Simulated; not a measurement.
**SbRu2: one candidate structure**

Where does SbRu2 go from the start given, fluorite type (Fm-3m, No. 225)?

Computed with an electronic-structure code (DFT PBE, scalar-relativistic, plane waves, PAW, unless a step's input says otherwise).

## 1. The structure to begin with

It takes space group Fm-3m (No. 225, cubic). Conventional cell: a = 5.950 Å, b = 5.950 Å, c = 5.950 Å, α = 90.00°, β = 90.00°, γ = 90.00°. Sb (site symmetry m-3m) is surrounded by 8 Ru at 2.58 Å. Ru (site symmetry -43m) has 4 Sb at 2.58 Å as nearest neighbours.

As a file:

```
CELL_PARAMETERS angstrom
0.00000 2.97511 2.97511
2.97511 0.00000 2.97511
2.97511 2.97511 0.00000
ATOMIC_POSITIONS crystal
Sb 0.00000 0.00000 0.00000
Ru 0.25000 0.25000 0.25000
Ru 0.75000 0.75000 0.75000
```

## 2. A first look at the start

Input file input.yaml:

```yaml
crystal:
  lattice:
    - [0.0, 2.9751140897, 2.9751140897]
    - [2.9751140897, 0.0, 2.9751140897]
    - [2.9751140897, 2.9751140897, 0.0]
  atoms:
    - { symbol: Sb, position: [0.0, 0.0, 0.0] }
    - { symbol: Ru, position: [0.25, 0.25, 0.25] }
    - { symbol: Ru, position: [0.75, 0.75, 0.75] }
basis:
  ecutwfc: 420
kpoints:
  mp_grid: { grid: [6, 6, 6] }
hamiltonian:
  xc: pbe
scf:
  occupations: { method: gaussian, width: 0.1 }
  lower_state_search: "off"
output:
  forces: true
  stress: true
  eigenvalues: true
```

Launch:

```console
$ dft run input.yaml --threads 1 --pin off --max-ram 2560MiB --backend cpu --events-out ev --progress --plain --runs-dir out
```

The log of the run (excerpt; [...] marks lines left out):

```text
[...]
SCF converged after 6 iterations
Free energy (F): -18240.438940 eV
[...]
E sigma→0 (E₀):  -18240.419957 eV
Entropy (-TS):   -0.037965 eV (-12.655 meV/atom)
Fermi energy:    17.343397 eV
[...]
--- Forces (eV/Å), atoms counted from 1 ---
  atom   1  Sb    -0.00000000     0.00000000    -0.00000000
  atom   2  Ru     0.00000000    -0.00000000     0.00000000
  atom   3  Ru     0.00000000    -0.00000000    -0.00000000
[...]
--- Stress (GPa, compression-positive) ---
       10.978636       0.000000       0.000000
        0.000000      10.978636      -0.000000
       -0.000000      -0.000000      10.978636
  P = ⅓ Tr σ = 10.9786 GPa (109.786 kbar)
--- Band table (eV; the first three rows and the last of 16) ---
[...]
```

Wall time 1.6 s (1 thread of Arm Neoverse V1, shared host); peak memory 0.31 GiB.

The probe gives pressure 11.0 GPa, largest force 0.00 eV/Å, gap on this mesh none (metal). Stress or forces are large, so a loose relaxation on a coarse mesh comes first.

## 3. Coarse relaxation

Edit input.yaml of step 2 so:

```diff
@@ -22 +22,6 @@
   eigenvalues: true
+relax:
+  adjacent_minimum: "off"
+  f_tol: 0.04
+  max_steps: 70
+  cell: { stress_tol: 0.4 }
```

Launch:

```console
$ dft run input.yaml --threads 1 --pin off --max-ram 2560MiB --backend cpu --events-out ev --progress --plain --runs-dir out
```

The log of the run:

```text
Warning: RAYON_NUM_THREADS=1 ignored (pool sized by the plan → 1); use --threads N
Engine: dft, aarch64-unknown-linux-gnu
Pseudopotentials: kind: paw
Pseudopotential: Sb, paw, valence charge 15, recommended cutoff 420 eV (normal), Sb.paw
Pseudopotential: Ru, paw, valence charge 16, recommended cutoff 420 eV (normal), Ru.paw
Functional definition: PBE
  parameter kappa = 0.804
  parameter beta = 0.06672455060314922
  exchange = pbe_x(kappa = kappa, mu = beta*pi^2/3)
  correlation = pbe_c(beta = beta)
Crystal: 3 atoms, lattice volume = 52.667 Å³
Basis set: ecut = 420 eV, 965 PW (Γ), exchange–correlation on 60×60×60 points (8 copies of the dense FFT grid, shifted against one another)
Bands: 29, of which v1, the nominal top of the filled ones, is band 24 counted from 1 (23 counted from 0)
Symmetry: 48 space group operations
Space group: Fm-3m (ITA 225), of the structure as read, at distance tolerance 3.7e-5 Å
k-points: 16 of 216
Non-local potential: Sb, projectors of the file, l = 0: 2, l = 1: 2, l = 2: 2, l = 3: 2
Non-local potential: Ru, projectors of the file, l = 0: 3, l = 1: 2, l = 2: 2, l = 3: 1
PAW form: soft (Blöchl's): semilocal exchange-correlation on the pseudo side does not see the compensation charge
PAW one-centre angular grid: Sb, 590 points (default); XC on 64 Gauss nodes
PAW one-centre angular grid: Ru, 590 points (default); XC on 64 Gauss nodes
Initial density: superposition of atomic densities (neutral atoms: chi_scale 0, normalization atom), corrected by the library's trained network
Initial wavefunctions: pseudopotential atomic-orbital guess
Functional: x = pbe(κ = 0.804, μ = 0.2195149727645171), c = pbe(β = 0.06672455060314922)
SCF iter   1: F=—  HF=-18240.439942 eV  |F-HF|=—  |Δ(HF+E_count)|=         —  Δρ=4.90e-3  dr2=5.46e-3  ethr=1.77e-3  ⟨swp⟩=6.0  Hψ=1881  notcnv=0
preconditioner: auto → LDOS  [metal: Δε(μ)=0.032 eV  Ē_g=7.037 eV  σ=0.100 eV  W_gap=0.17  n_scr=14 (ndim 8)  ℏωp=23.4 eV  f_vac=0.012  D(μ)=7.58/eV (n_scr^D=112)  β→1.0]
SCF iter   2: F=—  HF=-18240.438936 eV  |F-HF|=—  |Δ(HF+E_count)|=   1.01e-3  Δρ=1.00e-3  dr2=3.11e-4  ethr=1.16e-5  ⟨swp⟩=2.3  Hψ=985  notcnv=0
SCF iter   3: F=—  HF=-18240.438949 eV  |F-HF|=—  |Δ(HF+E_count)|=   1.30e-5  Δρ=3.43e-4  dr2=6.16e-5  ethr=6.61e-7  ⟨swp⟩=2.0  Hψ=824  notcnv=0
SCF iter   4: F=—  HF=-18240.438941 eV  |F-HF|=—  |Δ(HF+E_count)|=   8.12e-6  Δρ=1.03e-4  dr2=6.62e-6  ethr=1.31e-7  ⟨swp⟩=2.1  Hψ=581  notcnv=0
SCF iter   5: F=—  HF=-18240.438940 eV  |F-HF|=—  |Δ(HF+E_count)|=   9.93e-7  Δρ=2.39e-5  dr2=2.98e-7  ethr=1.41e-8  ⟨swp⟩=3.0  Hψ=728  notcnv=0
SCF iter   6: F=-18240.438940 eV  HF=-18240.438940 eV  |F-HF|=2.75e-9  |Δ(HF+E_count)|=   9.47e-8  Δρ=3.17e-6  dr2=3.73e-9  ethr=2.13e-10  ⟨swp⟩=7.4  Hψ=1971  notcnv=0
SCF 1 converged in 6 iterations: F = -18240.438940 eV  dr2 = 3.73e-9
relax step   1: F+E_penalty+E_count = -18240.43893970 eV  Δ(F+E_penalty+E_count) = +0.000e0 eV  max|allowed force component| = 4.626e-18 eV/Å  Δτ_max = 0.0000 Å  P = +10.979 GPa  Ω = 52.667 Å³  (6 SCF iters, dr2 threshold 1.00e-7 eV, accepted)
Crystal: 3 atoms, lattice volume = 58.919 Å³
Basis set: ecut = 420 eV, 1139 PW (Γ), exchange–correlation on 60×60×60 points (8 copies of the dense FFT grid, shifted against one another)
Initial density: handed on by an earlier stage of this run
Initial wavefunctions: those handed on with the density
iter 1 solved again at ethr=1.07e-4 eV; its pass at ethr=3.10e-3 eV (dr2=5.04e-2 eV) is discarded
SCF iter   1: F=—  HF=-18240.460150 eV  |F-HF|=—  |Δ(HF+E_count)|=         —  Δρ=7.81e-3  dr2=4.82e-2  ethr=1.07e-4  ⟨swp⟩=1.8  Hψ=2480  notcnv=0
preconditioner: auto → LDOS  [metal: Δε(μ)=0.051 eV  Ē_g=6.245 eV  σ=0.100 eV  W_gap=0.28  n_scr=14 (ndim 8)  ℏωp=22.2 eV  f_vac=0.026  D(μ)=8.08/eV (n_scr^D=112)  β→1.0]
SCF iter   2: F=—  HF=-18240.452211 eV  |F-HF|=—  |Δ(HF+E_count)|=   7.94e-3  Δρ=2.94e-3  dr2=2.92e-3  ethr=1.03e-4  ⟨swp⟩=2.0  Hψ=702  notcnv=0
SCF iter   3: F=—  HF=-18240.452436 eV  |F-HF|=—  |Δ(HF+E_count)|=   2.24e-4  Δρ=9.90e-4  dr2=5.95e-4  ethr=6.21e-6  ⟨swp⟩=2.0  Hψ=836  notcnv=0
SCF iter   4: F=—  HF=-18240.452338 eV  |F-HF|=—  |Δ(HF+E_count)|=   9.75e-5  Δρ=3.08e-4  dr2=6.84e-5  ethr=1.27e-6  ⟨swp⟩=2.1  Hψ=584  notcnv=0
SCF iter   5: F=—  HF=-18240.452331 eV  |F-HF|=—  |Δ(HF+E_count)|=   6.71e-6  Δρ=4.84e-5  dr2=1.37e-6  ethr=1.46e-7  ⟨swp⟩=2.3  Hψ=656  notcnv=0
SCF iter   6: F=-18240.452331 eV  HF=-18240.452331 eV  |F-HF|=1.09e-8  |Δ(HF+E_count)|=   2.85e-7  Δρ=5.51e-6  dr2=1.18e-8  ethr=6.38e-10  ⟨swp⟩=5.9  Hψ=2058  notcnv=0
SCF 2 converged in 6 iterations: F = -18240.452331 eV  dr2 = 1.18e-8
relax step   2: F+E_penalty+E_count = -18240.45233120 eV  Δ(F+E_penalty+E_count) = -1.339e-2 eV  max|allowed force component| = 4.472e-17 eV/Å  Δτ_max = 0.0000 Å  P = -8.074 GPa  Ω = 58.919 Å³  energy of the carried Pulay correction = -3.140e-3 eV  (6 SCF iters, dr2 threshold 3.00e-7 eV, accepted)
Crystal: 3 atoms, lattice volume = 56.098 Å³
Basis set: ecut = 420 eV, 1067 PW (Γ), exchange–correlation on 60×60×60 points (8 copies of the dense FFT grid, shifted against one another)
iter 1 solved again at ethr=1.89e-5 eV; its pass at ethr=3.10e-3 eV (dr2=8.89e-3 eV) is discarded
SCF iter   1: F=—  HF=-18240.538048 eV  |F-HF|=—  |Δ(HF+E_count)|=         —  Δρ=3.48e-3  dr2=8.67e-3  ethr=1.89e-5  ⟨swp⟩=1.9  Hψ=2441  notcnv=0
preconditioner: auto → LDOS  [metal: Δε(μ)=0.048 eV  Ē_g=6.581 eV  σ=0.100 eV  W_gap=0.26  n_scr=14 (ndim 8)  ℏωp=22.7 eV  f_vac=0.015  D(μ)=7.83/eV (n_scr^D=112)  β→1.0]
SCF iter   2: F=—  HF=-18240.536502 eV  |F-HF|=—  |Δ(HF+E_count)|=   1.55e-3  Δρ=1.29e-3  dr2=5.07e-4  ethr=1.85e-5  ⟨swp⟩=2.0  Hψ=611  notcnv=0
SCF iter   3: F=—  HF=-18240.536534 eV  |F-HF|=—  |Δ(HF+E_count)|=   3.20e-5  Δρ=4.34e-4  dr2=1.10e-4  ethr=1.08e-6  ⟨swp⟩=2.0  Hψ=836  notcnv=0
SCF iter   4: F=—  HF=-18240.536525 eV  |F-HF|=—  |Δ(HF+E_count)|=   8.76e-6  Δρ=1.46e-4  dr2=1.47e-5  ethr=2.33e-7  ⟨swp⟩=2.2  Hψ=586  notcnv=0
SCF iter   5: F=—  HF=-18240.536522 eV  |F-HF|=—  |Δ(HF+E_count)|=   2.82e-6  Δρ=2.35e-5  dr2=3.22e-7  ethr=3.12e-8  ⟨swp⟩=2.4  Hψ=681  notcnv=0
SCF iter   6: F=-18240.536522 eV  HF=-18240.536522 eV  |F-HF|=1.67e-10  |Δ(HF+E_count)|=   7.49e-8  Δρ=2.56e-6  dr2=2.59e-9  ethr=6.38e-10  ⟨swp⟩=5.6  Hψ=1822  notcnv=0
SCF 3 converged in 6 iterations: F = -18240.536522 eV  dr2 = 2.59e-9
relax step   3: F+E_penalty+E_count = -18240.53652210 eV  Δ(F+E_penalty+E_count) = -8.419e-2 eV  max|allowed force component| = 3.855e-17 eV/Å  Δτ_max = 0.0000 Å  P = -0.984 GPa  Ω = 56.098 Å³  energy of the carried Pulay correction = -1.767e-3 eV  (6 SCF iters, dr2 threshold 3.00e-7 eV, accepted)
Crystal: 3 atoms, lattice volume = 55.771 Å³
iter 1 solved again at ethr=2.84e-7 eV; its pass at ethr=3.10e-3 eV (dr2=1.34e-4 eV) is discarded
SCF iter   1: F=—  HF=-18240.537730 eV  |F-HF|=—  |Δ(HF+E_count)|=         —  Δρ=4.04e-4  dr2=1.17e-4  ethr=2.84e-7  ⟨swp⟩=2.0  Hψ=2155  notcnv=0
preconditioner: auto → LDOS  [metal: Δε(μ)=0.055 eV  Ē_g=6.622 eV  σ=0.100 eV  W_gap=0.30  n_scr=14 (ndim 8)  ℏωp=22.8 eV  f_vac=0.015  D(μ)=7.82/eV (n_scr^D=112)  β→1.0]
SCF iter   2: F=—  HF=-18240.537715 eV  |F-HF|=—  |Δ(HF+E_count)|=   1.48e-5  Δρ=1.48e-4  dr2=6.68e-6  ethr=2.48e-7  ⟨swp⟩=2.0  Hψ=611  notcnv=0
SCF iter   3: F=—  HF=-18240.537715 eV  |F-HF|=—  |Δ(HF+E_count)|=   4.73e-7  Δρ=5.18e-5  dr2=1.52e-6  ethr=1.42e-8  ⟨swp⟩=2.0  Hψ=836  notcnv=0
SCF iter   4: F=-18240.537715 eV  HF=-18240.537715 eV  |F-HF|=1.85e-7  |Δ(HF+E_count)|=   2.55e-7  Δρ=1.78e-5  dr2=2.12e-7  ethr=6.38e-10  ⟨swp⟩=3.0  Hψ=1878  notcnv=0
SCF 4 converged in 4 iterations: F = -18240.537715 eV  dr2 = 2.12e-7
relax step   4: F+E_penalty+E_count = -18240.53771485 eV  Δ(F+E_penalty+E_count) = -1.193e-3 eV  max|allowed force component| = 3.238e-17 eV/Å  Δτ_max = 0.0000 Å  P = -0.021 GPa  Ω = 55.771 Å³  energy of the carried Pulay correction = -1.604e-3 eV  (4 SCF iters, dr2 threshold 3.00e-7 eV, accepted)
Initial wavefunctions: pseudopotential atomic-orbital guess (no wavefunctions were taken with the density)
iter 1 solved again at ethr=2.27e-8 eV; its pass at ethr=3.10e-3 eV (dr2=1.07e-5 eV) is discarded
SCF iter   1: F=—  HF=-18240.538884 eV  |F-HF|=—  |Δ(HF+E_count)|=         —  Δρ=1.89e-4  dr2=1.85e-6  ethr=2.27e-8  ⟨swp⟩=3.8  Hψ=3323  notcnv=0
preconditioner: auto → LDOS  [metal: Δε(μ)=0.056 eV  Ē_g=6.622 eV  σ=0.100 eV  W_gap=0.30  n_scr=14 (ndim 8)  ℏωp=22.8 eV  f_vac=0.015  D(μ)=7.82/eV (n_scr^D=112)  β→1.0]
SCF iter   2: F=—  HF=-18240.538978 eV  |F-HF|=—  |Δ(HF+E_count)|=   9.47e-5  Δρ=2.97e-5  dr2=2.99e-7  ethr=3.94e-9  ⟨swp⟩=2.0  Hψ=836  notcnv=0
SCF iter   3: F=—  HF=-18240.538978 eV  |F-HF|=—  |Δ(HF+E_count)|=   1.17e-7  Δρ=6.73e-6  dr2=1.68e-8  ethr=6.37e-10  ⟨swp⟩=2.0  Hψ=834  notcnv=0
SCF iter   4: F=-18240.538978 eV  HF=-18240.538978 eV  |F-HF|=1.31e-10  |Δ(HF+E_count)|=   2.97e-8  Δρ=1.23e-6  dr2=7.59e-10  ethr=4.09e-12  ⟨swp⟩=5.3  Hψ=1808  notcnv=0
SCF 5 converged in 4 iterations: F = -18240.538978 eV  dr2 = 7.59e-10
relax step   5: F+E_penalty+E_count = -18240.53897819 eV  Δ(F+E_penalty+E_count) = -1.263e-3 eV  max|allowed force component| = 1.850e-17 eV/Å  Δτ_max = 0.0000 Å  P = -0.048 GPa  Ω = 55.771 Å³  stress off target by 4.84e-2 GPa  SCF on the basis re-selected at this cell (its energy is not comparable with the rows above)  (4 SCF iters)
basis re-selected at this cell: Δ(F+E_penalty+E_count) = -1.263e-3 eV, ΔP = -0.028 GPa vs the last step (what re-selecting the basis moved, of the pressure what is left beyond the Pulay correction that the steps carried, after the strain that the cell walked since its last selection, with what the two solves' SCF thresholds leave and, on support functions, any second-order correction that the steps lacked; it is no measure of the basis error at this ecutwfc). This SCF's stress stands 4.84e-2 GPa from its target on what of the cell is left free (relax.cell.stress_tol is 4.00e-1 GPa) and its largest allowed force component is 1.85e-17 eV/Å (relax.f_tol is 4.00e-2 eV/Å): within both
SCF converged after 4 iterations
Free energy (F): -18240.538978 eV
Harris-Foulkes:  -18240.538978 eV  (|F-HF|=1.31e-10)
Internal energy: -18240.499869 eV  (E = F + TS)
E sigma→0 (E₀):  -18240.519424 eV
Entropy (-TS):   -0.039109 eV (-13.036 meV/atom)
Fermi energy:    16.130401 eV
--- Per-component energies (eV) ---
  E_band       = -380.059886
  E_kinetic    = 1242.289033
  E_local      = -4704.467909  (includes V_loc(G=0)·N_el)
  E_nonlocal   = 1059.204583
  E_hartree    = 1773.214351
  E_xc         = -518.654327
  E_vxc        = -573.643740  (∫ρ·V_xc dr)
  E_paw        = -11504.438056  (= ΣΔE_a)
  E_vpaw       = -949.871675  (= ΣTr[D̂ρ^β])
  E_aug_tail   = -0.000353  (compensation charges beyond the density's cutoff)
  E_ewald      = -5587.647192
  E_smearing   = -0.039109  (= −TS)
  E_closure    = 0.000000  (closes the sum)
  Σ components = -18240.538978   (vs F -18240.538978, Δ=0.00e0)
--- Forces (eV/Å), atoms counted from 1 ---
  atom   1  Sb    -0.00000000     0.00000000    -0.00000000
  atom   2  Ru     0.00000000     0.00000000    -0.00000000
  atom   3  Ru     0.00000000    -0.00000000     0.00000000
  max |Σ_I F_I| component: 2.78e-17 eV/Å
--- Stress (GPa, compression-positive) ---
       -0.048351       0.000000       0.000000
        0.000000      -0.048351       0.000000
        0.000000       0.000000      -0.048351
  P = ⅓ Tr σ = -0.0484 GPa (-0.484 kbar)
--- Band table (eV; the first three rows and the last of 16) ---
  k-point 0: bands = ["-55.7444", "-55.7064", "-25.8514", "-25.8514", "-25.8514", "-25.7090", "-25.7090", "-25.7090", "-12.4732", "-12.4732", "-12.4732", "-12.4422", "-12.4422", "4.9745", "11.5351", "11.5351", "11.5351", "13.0572", "13.0572", "16.3509", "16.3509", "16.3509", "17.5306", "17.5306", "19.0850", "21.5615", "21.5615", "21.5615", "21.7768"]
  k-point 1: bands = ["-55.7418", "-55.7089", "-25.8420", "-25.8420", "-25.8415", "-25.7208", "-25.7187", "-25.7187", "-12.4776", "-12.4743", "-12.4743", "-12.4415", "-12.4415", "5.2201", "11.4129", "11.7007", "11.7007", "13.2419", "13.2419", "15.9492", "16.1145", "16.1145", "16.9369", "16.9369", "18.9088", "19.9601", "20.9971", "20.9971", "22.8351"]
  k-point 2: bands = ["-55.7347", "-55.7158", "-25.8166", "-25.8163", "-25.8163", "-25.7498", "-25.7452", "-25.7452", "-12.4865", "-12.4766", "-12.4766", "-12.4400", "-12.4400", "5.7792", "11.2408", "12.0981", "12.0981", "13.7915", "13.7915", "15.1991", "15.5044", "15.5044", "15.8349", "15.8349", "16.6707", "20.7346", "20.7346", "20.7544", "23.7464"]
  k-point 15: bands = ["-55.7282", "-55.7220", "-25.8834", "-25.8703", "-25.8232", "-25.7393", "-25.6930", "-25.6831", "-12.4907", "-12.4839", "-12.4804", "-12.4398", "-12.4373", "6.4484", "10.9973", "12.2452", "13.1385", "13.7280", "13.9907", "14.0728", "15.1943", "15.4004", "15.5657", "16.0506", "16.1000", "17.9282", "18.0718", "23.2589", "23.2939"]
--- Relaxed structure (4 steps of the walk, 4 accepted, 1 SCFs on fresh bases) ---
  F+E_penalty+E_count = -18240.53897819 eV   max|allowed force component| = 1.850e-17 eV/Å   (the final SCF, on the basis selected at the relaxed cell)
  cell:  # Å, volume = 55.7710 Å³
    - [-2.9298389492347637e-34, 3.0324436512347686, 3.0324436512347686]
    - [3.0324436512347686, -2.1336870357430484e-33, 3.0324436512347686]
    - [3.0324436512347686, 3.0324436512347686, 1.229258502936061e-33]
  atoms:
    - { symbol: Sb, position: [-4.514969602430732e-33, 3.1627380269431896e-33, 2.6737207968232108e-33] }
    - { symbol: Ru, position: [0.25, 0.25, 0.25] }
    - { symbol: Ru, position: [0.7499999999999999, 0.7499999999999999, 0.7499999999999999] }
```

Run time: 8.4 s. Hardware: 1 thread of Arm Neoverse V1, shared host; peak memory 0.33 GiB.

Step by step:

```csv
step,E - E(step 1) (eV/cell),largest force component (eV/Å),pressure (GPa),volume (Å³)
1,0.0000,0.0000,10.98,52.67
2,-0.0134,0.0000,-8.07,58.92
3,-0.0976,0.0000,-0.98,56.10
4,-0.0988,0.0000,-0.02,55.77
5,-0.1000,0.0000,-0.05,55.77
```

Step 1 is the start. Step 5 repeats the geometry before it on a plane-wave basis chosen anew for that cell, so its energy need not be comparable with the rows above.

Lengths and angles in the start's conventional setting:

|  | before | after | change |
| --- | --- | --- | --- |
| a (Å) | 5.950 | 6.065 | +1.9 % |
| b (Å) | 5.950 | 6.065 | +1.9 % |
| c (Å) | 5.950 | 6.065 | +1.9 % |
| volume (Å³/atom) | 17.56 | 18.59 | +5.9 % |
| shortest distance (Å) | 2.577 | 2.626 | +1.9 % |
| space group (0.01 Å) | Fm-3m | Fm-3m | same |

The run keeps the 48 symmetry operations of the start, so it could not have lowered the symmetry.

(Continued in part 2 of 2.)
